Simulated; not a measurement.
This script for vertical energies of changing the electron count of BrH5O2Si2, SMILES O[Si](O)([SiH3])Br with the program's Python interface holds a mistake.

The script reads `brh5o2si2.xyz`:
```text
10

O    -0.75020    1.47040    1.13860
Si   -0.42630    0.50720   -0.13510
O     0.42230    1.39630   -1.24290
Si    0.76850   -1.40030    0.54710
Br   -2.31160   -0.02130   -1.16930
H    -0.99720    2.44560    0.86980
H     0.47060    1.06800   -2.13860
H     1.06710   -2.22940   -0.64400
H    -0.13530   -2.21320    1.51590
H     1.97530   -1.07440    1.26140
```

`ip_brh5o2si2.py`
```python
import dft

BASIS_SET = "def2-SVPD"
XC = "pbe"
SMEARING = "fermi_dirac"
WIDTH_EV = 0.1


def single_point(molecule, charge=0, unpaired=0):
    calc = (
        molecule.calculation()
        .basis(gaussian=BASIS_SET)
        .functional(XC)
        .occupations(SMEARING, width=WIDTH_EV)
    )
    if charge:
        calc = calc.charge(charge)
    if unpaired:
        calc = calc.spin("collinear", total=unpaired)
    return calc.run(threads=1).report["free_energy_ev"]

system = dft.Crystal.molecule_from_extxyz("brh5o2si2.xyz")

parent = single_point(system, 0, 0)
cation = single_point(system, 1, 1)
print(f"E(N)   = {parent:.5f} eV")
print(f"E(N-1) = {cation:.5f} eV  (1 unpaired)")
print(f"vertical ionisation energy {cation - parent:.3f} eV")
anion = single_point(system, -1, 1)
print(f"E(N+1) = {anion:.5f} eV  (1 unpaired)")
print(f"vertical electron affinity {parent - anion:.3f} eV" + ("" if anion < parent else " (unbound in this basis)"))
print(f"fundamental gap IP - EA = {cation + anion - 2 * parent:.3f} eV")
```

```console
$ python ip_brh5o2si2.py
Traceback (most recent call last):
  File "ip_brh5o2si2.py", line 24, in <module>
    parent = single_point(system, 0, 0)
  File "ip_brh5o2si2.py", line 20, in single_point
    return calc.run(threads=1).report["free_energy_ev"]
           ~~~~~~~~^^^^^^^^^^^
  ...
dft.RefusalError: invalid value for `basis.gaussian`: such a run doesn't read scf.occupations; remove what it names
$ echo $?
1
```
(Library frames cut from the traceback.)

Find the fault and give the corrected script.

The fault: in this program a Gaussian-basis run takes no smearing. Mended:

```diff
--- before
+++ after
@@ -4,4 +4,2 @@
 XC = "pbe"
-SMEARING = "fermi_dirac"
-WIDTH_EV = 0.1
 
@@ -13,3 +11,2 @@
         .functional(XC)
-        .occupations(SMEARING, width=WIDTH_EV)
     )
```

The mended script runs so:

```console
$ python ip_brh5o2si2.py
E(N)   = -89941.48380 eV
E(N-1) = -89931.75265 eV  (1 unpaired)
vertical ionisation energy 9.731 eV
E(N+1) = -89940.86956 eV  (1 unpaired)
vertical electron affinity -0.614 eV (unbound in this basis)
fundamental gap IP - EA = 10.345 eV
```

Total energies depend on the basis set; only differences at equal settings carry meaning. The geometry is a force-field or estimated start, not a minimum of this method, and the basis set is short of its limit. All parts are taken at fixed geometry, without zero-point energy. At an unrelaxed start these energies can be a whole eV from those at the minimum, and a small affinity can change sign. A negative electron affinity means that the anion is unbound here; its size hangs on the basis and tends to about zero as the basis grows, and so does its part in any gap built on it. Hardware and time: 81 s on 1 thread of Arm Neoverse V2, on a shared host, peak memory 0.44 GiB.
